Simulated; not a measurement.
# SbW3: a trial structure relaxed, part 3 of 3

Where does SbW3 go from the start given, Na3As type (P6_3/mmc, No. 194)?

DFT PBE, scalar-relativistic, plane waves, PAW. The steps go on from the part before.

**4. Relaxing cell and atoms**


input.yaml reads:

```yaml
crystal:
  lattice:
    - [4.6582648088, 0.0, 0.0]
    - [-2.3291324044, 4.034175662, 0.0]
    - [0.0, 0.0, 7.8784667873]
  atoms:
    - { symbol: Sb, position: [0.3333333333, 0.6666666667, 0.25] }
    - { symbol: Sb, position: [0.6666666667, 0.3333333333, 0.75] }
    - { symbol: W, position: [0.0, 0.0, 0.25] }
    - { symbol: W, position: [0.0, 0.0, 0.75] }
    - { symbol: W, position: [0.3333333333, 0.6666666667, 0.5881146243] }
    - { symbol: W, position: [0.6666666667, 0.3333333333, 0.0881146243] }
    - { symbol: W, position: [0.3333333333, 0.6666666667, 0.9118853757] }
    - { symbol: W, position: [0.6666666667, 0.3333333333, 0.4118853757] }
basis:
  ecutwfc: 420
kpoints:
  mp_grid: { grid: [12, 12, 6] }
hamiltonian:
  xc: pbe
scf:
  occupations: { method: gaussian, width: 0.1 }
output:
  forces: true
  stress: true
  eigenvalues: true
relax:
  adjacent_minimum: "off"
  f_tol: 0.01
  max_steps: 80
  cell: { stress_tol: 0.05 }
```

The run is started by

```bash
$ dft run input.yaml --threads 1 --pin off --max-ram 2560MiB --backend cpu --events-out ev --progress --plain --runs-dir out
```

Output:

```text
Warning: RAYON_NUM_THREADS=1 ignored (pool sized by the plan → 1); use --threads N
Engine: dft, x86_64-unknown-linux-gnu
Pseudopotentials: kind: paw
Pseudopotential: Sb, paw, valence charge 15, recommended cutoff 420 eV (normal), Sb.paw
Pseudopotential: W, paw, valence charge 14, recommended cutoff 420 eV (normal), W.paw
Functional definition: PBE
  parameter kappa = 0.804
  parameter beta = 0.06672455060314922
  exchange = pbe_x(kappa = kappa, mu = beta*pi^2/3)
  correlation = pbe_c(beta = beta)
Crystal: 8 atoms, lattice volume = 148.054 Å³
Basis set: ecut = 420 eV, 2937 PW (Γ), exchange–correlation on 64×64×108 points (8 copies of the dense FFT grid, shifted against one another)
Bands: 69, of which v1, the nominal top of the filled ones, is band 57 counted from 1 (56 counted from 0)
Symmetry: 24 space group operations
Space group: P63/mmc (ITA 194), of the structure as read, at distance tolerance 5.3e-5 Å
k-points: 76 of 864
Non-local potential: Sb, projectors of the file, l = 0: 2, l = 1: 2, l = 2: 2, l = 3: 2
Non-local potential: W, projectors of the file, l = 0: 3, l = 1: 2, l = 2: 2, l = 3: 1
PAW form: soft (Blöchl's): semilocal exchange-correlation on the pseudo side does not see the compensation charge
PAW one-centre angular grid: Sb, 590 points (default); XC on 64 Gauss nodes
PAW one-centre angular grid: W, 590 points (default); XC on 64 Gauss nodes
Initial density: superposition of atomic densities (neutral atoms: chi_scale 0, normalization atom), corrected by the library's trained network
Initial wavefunctions: pseudopotential atomic-orbital guess
Functional: x = pbe(κ = 0.804, μ = 0.2195149727645171), c = pbe(β = 0.06672455060314922)
SCF iter   1: F=—  HF=-75268.249322 eV  |F-HF|=—  |Δ(HF+E_count)|=         —  Δρ=8.84e-3  dr2=2.32e-1  ethr=1.77e-3  ⟨swp⟩=6.1  Hψ=20663  notcnv=0
preconditioner: auto → Kerker (q_TF=auto, 2.612 Å⁻¹)  [metal: Δε(μ)=0.003 eV  Ē_g=5.198 eV  σ=0.100 eV  W_gap=0.02  n_scr=36 (ndim 8)  ℏωp=20.7 eV  f_vac=0.000  D(μ)=8.35/eV (n_scr^D=86)]
SCF iter   2: F=—  HF=-75268.227516 eV  |F-HF|=—  |Δ(HF+E_count)|=   2.18e-2  Δρ=4.64e-3  dr2=6.30e-2  ethr=2.03e-4  ⟨swp⟩=1.0  Hψ=6080  notcnv=0
SCF iter   3: F=—  HF=-75268.219918 eV  |F-HF|=—  |Δ(HF+E_count)|=   7.60e-3  Δρ=6.95e-4  dr2=7.44e-4  ethr=5.53e-5  ⟨swp⟩=2.0  Hψ=5921  notcnv=0
SCF iter   4: F=—  HF=-75268.219815 eV  |F-HF|=—  |Δ(HF+E_count)|=   1.03e-4  Δρ=1.36e-4  dr2=4.68e-5  ethr=6.52e-7  ⟨swp⟩=2.0  Hψ=7897  notcnv=0
SCF iter   5: F=—  HF=-75268.219851 eV  |F-HF|=—  |Δ(HF+E_count)|=   3.58e-5  Δρ=4.70e-5  dr2=5.25e-6  ethr=4.10e-8  ⟨swp⟩=2.0  Hψ=6392  notcnv=0
SCF iter   6: F=—  HF=-75268.219850 eV  |F-HF|=—  |Δ(HF+E_count)|=   6.32e-7  Δρ=1.33e-5  dr2=3.80e-7  ethr=4.60e-9  ⟨swp⟩=2.0  Hψ=6763  notcnv=0
SCF iter   7: F=-75268.219850 eV  HF=-75268.219850 eV  |F-HF|=1.12e-8  |Δ(HF+E_count)|=   8.60e-8  Δρ=3.51e-6  dr2=1.98e-8  ethr=8.77e-11  ⟨swp⟩=9.7  Hψ=19786  notcnv=0
SCF 1 converged in 7 iterations: F = -75268.219850 eV  dr2 = 1.98e-8
relax step   1: F+E_penalty+E_count = -75268.21985013 eV  Δ(F+E_penalty+E_count) = +0.000e0 eV  max|allowed force component| = 4.802e-2 eV/Å  Δτ_max = 0.0000 Å  P = +0.108 GPa  Ω = 148.054 Å³  (7 SCF iters, dr2 threshold 1.00e-7 eV, accepted)
Crystal: 8 atoms, lattice volume = 147.977 Å³
Basis set: ecut = 420 eV, 2901 PW (Γ), exchange–correlation on 64×64×108 points (8 copies of the dense FFT grid, shifted against one another)
Initial density: handed on by an earlier stage of this run
Initial wavefunctions: those handed on with the density
iter 1 solved again at ethr=5.38e-6 eV; its pass at ethr=3.10e-3 eV (dr2=6.13e-3 eV) is discarded
SCF iter   1: F=—  HF=-75268.221290 eV  |F-HF|=—  |Δ(HF+E_count)|=         —  Δρ=1.46e-3  dr2=6.39e-3  ethr=5.38e-6  ⟨swp⟩=2.4  Hψ=22834  notcnv=0
preconditioner: auto → Kerker (q_TF=auto, 2.612 Å⁻¹)  [metal: Δε(μ)=0.008 eV  Ē_g=5.188 eV  σ=0.100 eV  W_gap=0.04  n_scr=36 (ndim 8)  ℏωp=20.7 eV  f_vac=0.000  D(μ)=8.37/eV (n_scr^D=86)]
SCF iter   2: F=—  HF=-75268.220644 eV  |F-HF|=—  |Δ(HF+E_count)|=   6.46e-4  Δρ=7.79e-4  dr2=1.71e-3  ethr=5.38e-6  ⟨swp⟩=1.0  Hψ=5244  notcnv=0
SCF iter   3: F=—  HF=-75268.220349 eV  |F-HF|=—  |Δ(HF+E_count)|=   2.95e-4  Δρ=9.62e-5  dr2=2.16e-5  ethr=1.50e-6  ⟨swp⟩=2.0  Hψ=5686  notcnv=0
SCF iter   4: F=—  HF=-75268.220388 eV  |F-HF|=—  |Δ(HF+E_count)|=   3.95e-5  Δρ=1.97e-5  dr2=3.49e-7  ethr=1.89e-8  ⟨swp⟩=2.0  Hψ=6977  notcnv=0
iter 5 did not close the SCF: its close was put off for the readings that it lacked (scf_convergence_deferred on its scf_iter line)
SCF iter   5: F=-75268.220388 eV  HF=-75268.220388 eV  |F-HF|=1.98e-8  |Δ(HF+E_count)|=  5.09e-10  Δρ=4.74e-6  dr2=3.19e-8  ethr=3.06e-10  ⟨swp⟩=2.0  Hψ=7952  notcnv=0
SCF iter   6: F=-75268.220388 eV  HF=-75268.220388 eV  |F-HF|=8.73e-11  |Δ(HF+E_count)|=   4.53e-9  Δρ=1.24e-6  dr2=2.43e-9  ethr=2.80e-11  ⟨swp⟩=1.3  Hψ=13579  notcnv=0
SCF 2 converged in 6 iterations: F = -75268.220388 eV  dr2 = 2.43e-9
relax step   2: F+E_penalty+E_count = -75268.22038844 eV  Δ(F+E_penalty+E_count) = -5.383e-4 eV  max|allowed force component| = 5.175e-2 eV/Å  Δτ_max = 0.0019 Å  P = +0.033 GPa  Ω = 147.977 Å³  energy of the carried Pulay correction = +3.152e-5 eV  (6 SCF iters, dr2 threshold 8.00e-7 eV, accepted)
Crystal: 8 atoms, lattice volume = 148.103 Å³
iter 1 solved again at ethr=1.38e-6 eV; its pass at ethr=3.10e-3 eV (dr2=1.58e-3 eV) is discarded
SCF iter   1: F=—  HF=-75268.221981 eV  |F-HF|=—  |Δ(HF+E_count)|=         —  Δρ=6.86e-4  dr2=1.58e-3  ethr=1.38e-6  ⟨swp⟩=2.6  Hψ=22247  notcnv=0
preconditioner: auto → Kerker (q_TF=auto, 2.612 Å⁻¹)  [metal: Δε(μ)=0.007 eV  Ē_g=5.186 eV  σ=0.100 eV  W_gap=0.04  n_scr=36 (ndim 8)  ℏωp=20.7 eV  f_vac=0.000  D(μ)=8.36/eV (n_scr^D=86)]
SCF iter   2: F=—  HF=-75268.221826 eV  |F-HF|=—  |Δ(HF+E_count)|=   1.55e-4  Δρ=3.69e-4  dr2=4.38e-4  ethr=1.38e-6  ⟨swp⟩=1.0  Hψ=5244  notcnv=0
SCF iter   3: F=—  HF=-75268.221793 eV  |F-HF|=—  |Δ(HF+E_count)|=   3.30e-5  Δρ=4.67e-5  dr2=6.67e-6  ethr=3.85e-7  ⟨swp⟩=2.0  Hψ=5836  notcnv=0
iter 4 did not close the SCF: its close was put off for the readings that it lacked (scf_convergence_deferred on its scf_iter line)
SCF iter   4: F=-75268.221791 eV  HF=-75268.221791 eV  |F-HF|=1.24e-7  |Δ(HF+E_count)|=   2.27e-6  Δρ=1.11e-5  dr2=1.97e-7  ethr=5.85e-9  ⟨swp⟩=2.0  Hψ=6993  notcnv=0
iter 5 did not close the SCF: its close was put off for the readings that it lacked (scf_convergence_deferred on its scf_iter line)
SCF iter   5: F=-75268.221791 eV  HF=-75268.221791 eV  |F-HF|=1.40e-8  |Δ(HF+E_count)|=   4.83e-8  Δρ=3.20e-6  dr2=1.98e-8  ethr=1.72e-10  ⟨swp⟩=2.0  Hψ=7810  notcnv=0
SCF iter   6: F=-75268.221791 eV  HF=-75268.221791 eV  |F-HF|=8.44e-10  |Δ(HF+E_count)|=   3.49e-9  Δρ=8.39e-7  dr2=1.59e-9  ethr=1.74e-11  ⟨swp⟩=1.3  Hψ=13350  notcnv=0
SCF 3 converged in 6 iterations: F = -75268.221791 eV  dr2 = 1.59e-9
relax step   3: F+E_penalty+E_count = -75268.22179062 eV  Δ(F+E_penalty+E_count) = -1.402e-3 eV  max|allowed force component| = 1.198e-2 eV/Å  Δτ_max = 0.0015 Å  P = -0.124 GPa  Ω = 148.103 Å³  energy of the carried Pulay correction = -2.013e-5 eV  (6 SCF iters, dr2 threshold 8.00e-7 eV, accepted)
Crystal: 8 atoms, lattice volume = 147.974 Å³
iter 1 solved again at ethr=4.31e-8 eV; its pass at ethr=3.10e-3 eV (dr2=4.91e-5 eV) is discarded
SCF iter   1: F=—  HF=-75268.221877 eV  |F-HF|=—  |Δ(HF+E_count)|=         —  Δρ=1.84e-4  dr2=4.69e-5  ethr=4.31e-8  ⟨swp⟩=2.0  Hψ=22152  notcnv=0
preconditioner: auto → Kerker (q_TF=auto, 2.612 Å⁻¹)  [metal: Δε(μ)=0.004 eV  Ē_g=5.188 eV  σ=0.100 eV  W_gap=0.02  n_scr=36 (ndim 8)  ℏωp=20.7 eV  f_vac=0.000  D(μ)=8.37/eV (n_scr^D=86)]
SCF iter   2: F=—  HF=-75268.221919 eV  |F-HF|=—  |Δ(HF+E_count)|=   4.17e-5  Δρ=1.06e-4  dr2=1.72e-5  ethr=4.11e-8  ⟨swp⟩=1.0  Hψ=5247  notcnv=0
SCF iter   3: F=—  HF=-75268.221915 eV  |F-HF|=—  |Δ(HF+E_count)|=   4.07e-6  Δρ=1.04e-5  dr2=1.68e-7  ethr=1.51e-8  ⟨swp⟩=2.0  Hψ=6917  notcnv=0
iter 4 did not close the SCF: its close was put off for the readings that it lacked (scf_convergence_deferred on its scf_iter line)
SCF iter   4: F=-75268.221915 eV  HF=-75268.221915 eV  |F-HF|=1.19e-9  |Δ(HF+E_count)|=   3.38e-8  Δρ=2.50e-6  dr2=6.42e-9  ethr=1.48e-10  ⟨swp⟩=2.0  Hψ=7918  notcnv=0
iter 5 did not close the SCF: its close was put off for the readings that it lacked (scf_convergence_deferred on its scf_iter line)
SCF iter   5: F=-75268.221915 eV  HF=-75268.221915 eV  |F-HF|=2.47e-10  |Δ(HF+E_count)|=  3.93e-10  Δρ=5.71e-7  dr2=6.57e-10  ethr=5.64e-12  ⟨swp⟩=2.3  Hψ=8164  notcnv=0
SCF iter   6: F=-75268.221915 eV  HF=-75268.221915 eV  |F-HF|=2.91e-11  |Δ(HF+E_count)|=  5.82e-11  Δρ=1.76e-7  dr2=7.09e-11  ethr=1.00e-12  ⟨swp⟩=1.4  Hψ=12095  notcnv=0
SCF 4 converged in 6 iterations: F = -75268.221915 eV  dr2 = 7.09e-11
relax step   4: F+E_penalty+E_count = -75268.22191477 eV  Δ(F+E_penalty+E_count) = -1.242e-4 eV  max|allowed force component| = 1.403e-3 eV/Å  Δτ_max = 0.0013 Å  P = +0.017 GPa  Ω = 147.974 Å³  energy of the carried Pulay correction = +3.287e-5 eV  (6 SCF iters, dr2 threshold 5.85e-8 eV, accepted)
Initial wavefunctions: pseudopotential atomic-orbital guess (no wavefunctions were taken with the density)
iter 1 solved again at ethr=2.28e-8 eV; its pass at ethr=3.10e-3 eV (dr2=2.60e-5 eV) is discarded
SCF iter   1: F=—  HF=-75268.221841 eV  |F-HF|=—  |Δ(HF+E_count)|=         —  Δρ=7.46e-6  dr2=9.75e-9  ethr=2.28e-8  ⟨swp⟩=4.1  Hψ=37520  notcnv=0
SCF iter   2: F=—  HF=-75268.221888 eV  |F-HF|=—  |Δ(HF+E_count)|=   4.69e-5  Δρ=3.96e-6  dr2=2.74e-9  ethr=8.55e-12  ⟨swp⟩=3.0  Hψ=11134  notcnv=0
iter 3 did not close the SCF: its close was put off for the readings that it lacked (scf_convergence_deferred on its scf_iter line)
SCF iter   3: F=-75268.221888 eV  HF=-75268.221888 eV  |F-HF|=4.37e-11  |Δ(HF+E_count)|=   9.65e-9  Δρ=2.94e-7  dr2=4.03e-11  ethr=2.40e-12  ⟨swp⟩=2.3  Hψ=8171  notcnv=0
iter 4 did not close the SCF: its close was put off for the readings that it lacked (scf_convergence_deferred on its scf_iter line)
SCF iter   4: F=-75268.221888 eV  HF=-75268.221888 eV  |F-HF|=1.46e-11  |Δ(HF+E_count)|=  4.37e-11  Δρ=9.46e-8  dr2=7.12e-12  ethr=1.00e-12  ⟨swp⟩=1.0  Hψ=5244  notcnv=0
iter 5 did not close the SCF: its close was put off for the readings that it lacked (scf_convergence_deferred on its scf_iter line)
SCF iter   5: F=-75268.221888 eV  HF=-75268.221888 eV  |F-HF|=1.46e-11  |Δ(HF+E_count)|=  2.91e-11  Δρ=1.82e-8  dr2=8.12e-13  ethr=1.00e-12  ⟨swp⟩=1.0  Hψ=5244  notcnv=0
iter 6 did not close the SCF: its close was put off for the readings that it lacked (scf_convergence_deferred on its scf_iter line)
SCF iter   6: F=-75268.221888 eV  HF=-75268.221888 eV  |F-HF|=1.46e-11  |Δ(HF+E_count)|=  1.46e-11  Δρ=5.58e-9  dr2=6.96e-14  ethr=1.00e-12  ⟨swp⟩=1.0  Hψ=5244  notcnv=0
SCF iter   7: F=-75268.221888 eV  HF=-75268.221888 eV  |F-HF|=0.00e0  |Δ(HF+E_count)|=    0.00e0  Δρ=2.58e-9  dr2=4.73e-15  ethr=1.00e-12  ⟨swp⟩=2.1  Hψ=11132  notcnv=0
SCF 5 converged in 7 iterations: F = -75268.221888 eV  dr2 = 4.73e-15
relax step   5: F+E_penalty+E_count = -75268.22188818 eV  Δ(F+E_penalty+E_count) = +2.659e-5 eV  max|allowed force component| = 1.411e-3 eV/Å  Δτ_max = 0.0000 Å  P = +0.017 GPa  Ω = 147.974 Å³  stress off target by 2.19e-2 GPa  SCF on the basis re-selected at this cell (its energy is not comparable with the rows above)  (7 SCF iters)
basis re-selected at this cell: Δ(F+E_penalty+E_count) = +2.659e-5 eV, ΔP = -0.000 GPa vs the last step (what re-selecting the basis moved, of the pressure what is left beyond the Pulay correction that the steps carried, after the strain that the cell walked since its last selection, with what the two solves' SCF thresholds leave and, on support functions, any second-order correction that the steps lacked; it is no measure of the basis error at this ecutwfc). This SCF's stress stands 2.19e-2 GPa from its target on what of the cell is left free (relax.cell.stress_tol is 5.00e-2 GPa) and its largest allowed force component is 1.41e-3 eV/Å (relax.f_tol is 1.00e-2 eV/Å): within both
SCF converged after 7 iterations
Free energy (F): -75268.221888 eV
Harris-Foulkes:  -75268.221888 eV  (|F-HF|=0.00e0)
Internal energy: -75268.180058 eV  (E = F + TS)
E sigma→0 (E₀):  -75268.200973 eV
Entropy (-TS):   -0.041830 eV (-5.229 meV/atom)
Fermi energy:    19.031550 eV
--- Per-component energies (eV) ---
  E_band       = -881.743106
  E_kinetic    = 3115.972030
  E_local      = -7009.849590  (includes V_loc(G=0)·N_el)
  E_nonlocal   = 744.739870
  E_hartree    = 2821.950914
  E_xc         = -1874.166833
  E_vxc        = -1620.282775  (∫ρ·V_xc dr)
  E_paw        = -60536.482097  (= ΣΔE_a)
  E_vpaw       = -1756.224103  (= ΣTr[D̂ρ^β])
  E_aug_tail   = -0.000362  (compensation charges beyond the density's cutoff)
  E_ewald      = -12530.343989
  E_smearing   = -0.041830  (= −TS)
  E_closure    = -0.000000  (closes the sum)
  Σ components = -75268.221888   (vs F -75268.221888, Δ=0.00e0)
--- Forces (eV/Å), atoms counted from 1 ---
  atom   1  Sb     0.00000000     0.00000000     0.00000000
  atom   2  Sb     0.00000000    -0.00000000     0.00000000
  atom   3  W      0.00000000     0.00000000     0.00000000
  atom   4  W      0.00000000    -0.00000000     0.00000000
  atom   5  W      0.00000000    -0.00000000     0.00141082
  atom   6  W     -0.00000000     0.00000000     0.00141082
  atom   7  W      0.00000000    -0.00000000    -0.00141082
  atom   8  W      0.00000000     0.00000000    -0.00141082
  max |Σ_I F_I| component: 6.94e-17 eV/Å
--- Stress (GPa, compression-positive) ---
        0.014446       0.000000       0.000000
       -0.000000       0.014446       0.000000
        0.000000       0.000000       0.021914
  P = ⅓ Tr σ = 0.0169 GPa (0.169 kbar)
--- Band table (eV; the first three rows and the last of 76) ---
  k-point 0: bands = ["-55.2455", "-55.2245", "-55.1809", "-55.1769", "-55.1725", "-55.1475", "-19.9063", "-19.8461", "-19.6694", "-19.6694", "-19.5818", "-19.5818", "-19.5260", "-19.5170", "-19.4894", "-19.4894", "-19.3530", "-19.3530", "-19.3127", "-19.3127", "-19.2676", "-19.2676", "-19.1296", "-19.0581", "-10.6478", "-10.6317", "-10.6235", "-10.6235", "-10.6234", "-10.6234", "-10.5874", "-10.5874", "-10.5833", "-10.5833", "6.2636", "7.3611", "12.1107", "12.8557", "12.8557", "13.7308", "13.7308", "14.3451", "15.1046", "15.2965", "15.5595", "15.5595", "15.6983", "15.6983", "16.3155", "16.3155", "16.9152", "16.9152", "18.0583", "19.2742", "19.6209", "19.6209", "19.6497", "19.6718", "19.6718", "19.6742", "19.8955", "19.8955", "20.0950", "20.0950", "21.1596", "21.1596", "21.1761", "22.2425", "22.6704"]
  k-point 1: bands = ["-55.2443", "-55.2263", "-55.1808", "-55.1782", "-55.1693", "-55.1487", "-19.9011", "-19.8488", "-19.6655", "-19.6655", "-19.5927", "-19.5927", "-19.5252", "-19.5175", "-19.4767", "-19.4767", "-19.3650", "-19.3650", "-19.3048", "-19.3048", "-19.2691", "-19.2691", "-19.1266", "-19.0645", "-10.6460", "-10.6321", "-10.6235", "-10.6235", "-10.6234", "-10.6234", "-10.5871", "-10.5871", "-10.5835", "-10.5835", "6.3314", "7.2837", "12.1436", "12.9031", "12.9031", "13.6558", "13.6558", "13.9742", "15.2746", "15.4223", "15.5430", "15.5430", "15.8390", "15.8390", "16.2361", "16.2361", "16.8380", "16.8380", "18.3877", "18.8227", "19.5834", "19.6078", "19.6078", "19.6749", "19.6749", "20.0265", "20.0757", "20.0757", "20.1637", "20.1637", "21.0888", "21.0888", "21.3525", "22.1312", "22.2509"]
  k-point 2: bands = ["-55.2411", "-55.2309", "-55.1806", "-55.1795", "-55.1634", "-55.1521", "-19.8877", "-19.8573", "-19.6544", "-19.6544", "-19.6148", "-19.6148", "-19.5232", "-19.5189", "-19.4495", "-19.4495", "-19.3896", "-19.3896", "-19.2921", "-19.2921", "-19.2736", "-19.2736", "-19.1172", "-19.0810", "-10.6417", "-10.6337", "-10.6235", "-10.6235", "-10.6234", "-10.6234", "-10.5863", "-10.5863", "-10.5843", "-10.5843", "6.5211", "7.0729", "12.3118", "13.0386", "13.0386", "13.2997", "13.4675", "13.4675", "15.6010", "15.6163", "15.6226", "15.6226", "16.0378", "16.0378", "16.0954", "16.0954", "16.6393", "16.6393", "18.4789", "18.8335", "19.4667", "19.6235", "19.6235", "19.6730", "19.6730", "20.0514", "20.3572", "20.3572", "20.4932", "20.4932", "20.8942", "20.8942", "21.6404", "21.6404", "21.9692"]
  k-point 75: bands = ["-55.2243", "-55.2243", "-55.1895", "-55.1895", "-55.1600", "-55.1600", "-19.9168", "-19.9168", "-19.6778", "-19.6778", "-19.6398", "-19.6398", "-19.4947", "-19.4947", "-19.4280", "-19.4280", "-19.3640", "-19.3640", "-19.2815", "-19.2815", "-19.2805", "-19.2805", "-19.0855", "-19.0855", "-10.6424", "-10.6424", "-10.6382", "-10.6382", "-10.6294", "-10.6294", "-10.5868", "-10.5868", "-10.5827", "-10.5827", "7.8461", "7.8461", "12.1927", "12.1927", "12.4602", "12.4602", "14.5237", "14.5237", "14.9522", "14.9522", "15.6545", "15.6545", "16.6619", "16.6619", "16.8640", "16.8640", "16.8728", "16.8728", "17.6092", "17.6092", "18.0826", "18.0826", "18.9864", "18.9864", "19.1480", "19.1480", "19.8473", "19.8473", "20.1204", "20.1204", "20.4400", "20.4400", "20.8683", "20.8683", "21.4641"]
--- Relaxed structure (4 steps of the walk, 4 accepted, 1 SCFs on fresh bases) ---
  F+E_penalty+E_count = -75268.22188818 eV   max|allowed force component| = 1.411e-3 eV/Å   (the final SCF, on the basis selected at the relaxed cell)
  cell:  # Å, volume = 147.9741 Å³
    - [4.650702706476433, 0.0, 0.0]
    - [-2.3253513532382164, 4.027626689257635, 0.0]
    - [0.0, 0.0, 7.899831854748483]
  atoms:
    - { symbol: Sb, position: [0.33333333333333326, 0.6666666666666665, 0.24999999999999997] }
    - { symbol: Sb, position: [0.6666666666666665, 0.33333333333333326, 0.7499999999999999] }
    - { symbol: W, position: [1.0257751352091989e-33, 2.5993630893643492e-33, 0.24999999999999997] }
    - { symbol: W, position: [-1.5330265194977767e-33, -2.656054765696382e-33, 0.7499999999999999] }
    - { symbol: W, position: [0.33333333333333326, 0.6666666666666665, 0.5875144309593429] }
    - { symbol: W, position: [0.6666666666666665, 0.33333333333333326, 0.08751443095934283] }
    - { symbol: W, position: [0.33333333333333326, 0.6666666666666665, 0.9124855690406569] }
    - { symbol: W, position: [0.6666666666666665, 0.33333333333333326, 0.4124855690406571] }
```

Wall time 3.2 min (1 thread of Intel Xeon Platinum 8488C (Sapphire Rapids), shared host); peak memory 0.83 GiB.

Relaxation path:

| step | energy from step 1 (eV/cell) | largest force component (eV/Å) | pressure (GPa) | volume (Å³) |
| --- | --- | --- | --- | --- |
| 1 | 0.0000 | 0.0480 | 0.11 | 148.05 |
| 2 | -0.0005 | 0.0517 | 0.03 | 147.98 |
| 3 | -0.0019 | 0.0120 | -0.12 | 148.10 |
| 4 | -0.0021 | 0.0014 | 0.02 | 147.97 |
| 5 | -0.0020 | 0.0014 | 0.02 | 147.97 |

Step 1 is the start. Step 5 repeats the geometry before it on a plane-wave basis chosen anew for that cell, so its energy need not be comparable with the rows above.

|  | before | after | change |
| --- | --- | --- | --- |
| a (Å) | 4.658 | 4.651 | -0.2 % |
| b (Å) | 4.658 | 4.651 | -0.2 % |
| c (Å) | 7.878 | 7.900 | +0.3 % |
| volume (Å³/atom) | 18.51 | 18.50 | -0.1 % |
| shortest distance (Å) | 2.551 | 2.567 | +0.6 % |
| space group (0.01 Å) | P6_3/mmc | P6_3/mmc | same |

The run keeps the 24 symmetry operations of the start, so it could not have lowered the symmetry.

**5. Results**

This closing draws on all 3 parts. Changes of volume or cell count from the first structure of part 1.

Formation energies count from the elements, computed with the same settings in runs not shown here.

| quantity | value |
| --- | --- |
| cell | a = 4.651 Å, b = 4.651 Å, c = 7.900 Å, α = 90.00°, β = 90.00°, γ = 120.00° |
| space group | P6_3/mmc (No. 194) |
| volume | 18.50 Å³/atom |
| gap on the mesh | none (metal) |
| formation energy from the elements | +1.215 eV/atom |

In words: The space group stayed P6_3/mmc, and from the first guess the volume went from 21.96 to 18.50 Å³/atom. The formation energy of +1.22 eV/atom is positive, so the elements lie lower than this structure; another structure of the compound can lie lower. The runs treat Sb, W without spin-orbit coupling.
